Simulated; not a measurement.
# LaAl2Cl: a closer look at a trial structure

Method: DFT PBE, scalar-relativistic, plane waves, PAW.

## 1. The starting structure

The structure is hexagonal, space group P6/mmm (No. 191). The conventional cell has a = 4.845 Å, b = 4.845 Å, c = 5.380 Å, α = 90.00°, β = 90.00°, γ = 120.00°. La (site symmetry 6/mmm) is surrounded by 2 Cl at 2.69 Å. Al (site symmetry -6m2) is surrounded by 3 Al at 2.80 Å and 3 Cl at 2.80 Å. Cl (site symmetry 6/mmm) is surrounded by 2 La at 2.69 Å and 6 Al at 2.80 Å.

As a file:

```cif
data_structure
_symmetry_space_group_name_H-M 'P 1'
_symmetry_Int_Tables_number 1
_cell_length_a 4.8452
_cell_length_b 4.8452
_cell_length_c 5.3798
_cell_angle_alpha 90.000
_cell_angle_beta 90.000
_cell_angle_gamma 120.000
_cell_volume 109.38
loop_
_atom_site_label
_atom_site_type_symbol
_atom_site_fract_x
_atom_site_fract_y
_atom_site_fract_z
_atom_site_occupancy
La1 La 0.00000 0.00000 0.00000 1
Al1 Al 0.33333 0.66667 0.50000 1
Al2 Al 0.66667 0.33333 0.50000 1
Cl1 Cl 0.00000 0.00000 0.50000 1
```

The cell was relaxed beforehand at this level, from an invented guess; it needn't be the stable form of this composition. At a tolerance of 0.05 Å it has space group P6/mmm (No. 191); it has 27.34 Å³/atom, an uncorrected energy of -0.16 eV/atom over the elements.

## 2. Static run: bands, density of states and charges

File input.yaml:

```yaml
crystal:
  lattice:
    - [4.8451886043, 0.0, 0.0]
    - [-2.4225943022, 4.1960564174, 0.0]
    - [0.0, 0.0, 5.3798284323]
  atoms:
    - { symbol: La, position: [0.0, 0.0, 0.0] }
    - { symbol: Al, position: [0.3333333333, 0.6666666667, 0.5] }
    - { symbol: Al, position: [0.6666666667, 0.3333333333, 0.5] }
    - { symbol: Cl, position: [0.0, 0.0, 0.5] }
basis:
  ecutwfc: 420
kpoints:
  mp_grid: { grid: [12, 12, 10] }
  band_path:
    path:
      - [[0.0, 0.0, 0.0], [0.5, 0.0, 0.0], [0.33333333, 0.33333333, 0.0], [0.0, 0.0, 0.0], [0.0, 0.0, 0.5], [0.5, 0.0, 0.5], [0.33333333, 0.33333333, 0.5], [0.0, 0.0, 0.5]]
      - [[0.5, 0.0, 0.5], [0.5, 0.0, 0.0]]
      - [[0.33333333, 0.33333333, 0.5], [0.33333333, 0.33333333, 0.0]]
    npoints: 14
hamiltonian:
  xc: pbe
scf:
  occupations: { method: gaussian, width: 0.1 }
  n_extra_bands: 10
output:
  forces: true
  stress: true
  eigenvalues: true
  populations: true
  dos: { projected: true, de: 0.02, nscf_kmesh: { grid: [15, 15, 12] } }
  bader: true
  write_density: true
  write_potential: true
  elf: true
  volumetric_format: npy
```

Launch:

```console
> dft run input.yaml --threads 1 --pin off --max-ram 2048MiB --backend cpu --events-out ev --progress --plain --runs-dir out
```

What time and memory should one allow on 1 thread of Arm Neoverse V1, shared host?

About 93 s, with a peak of 0.57 GiB.
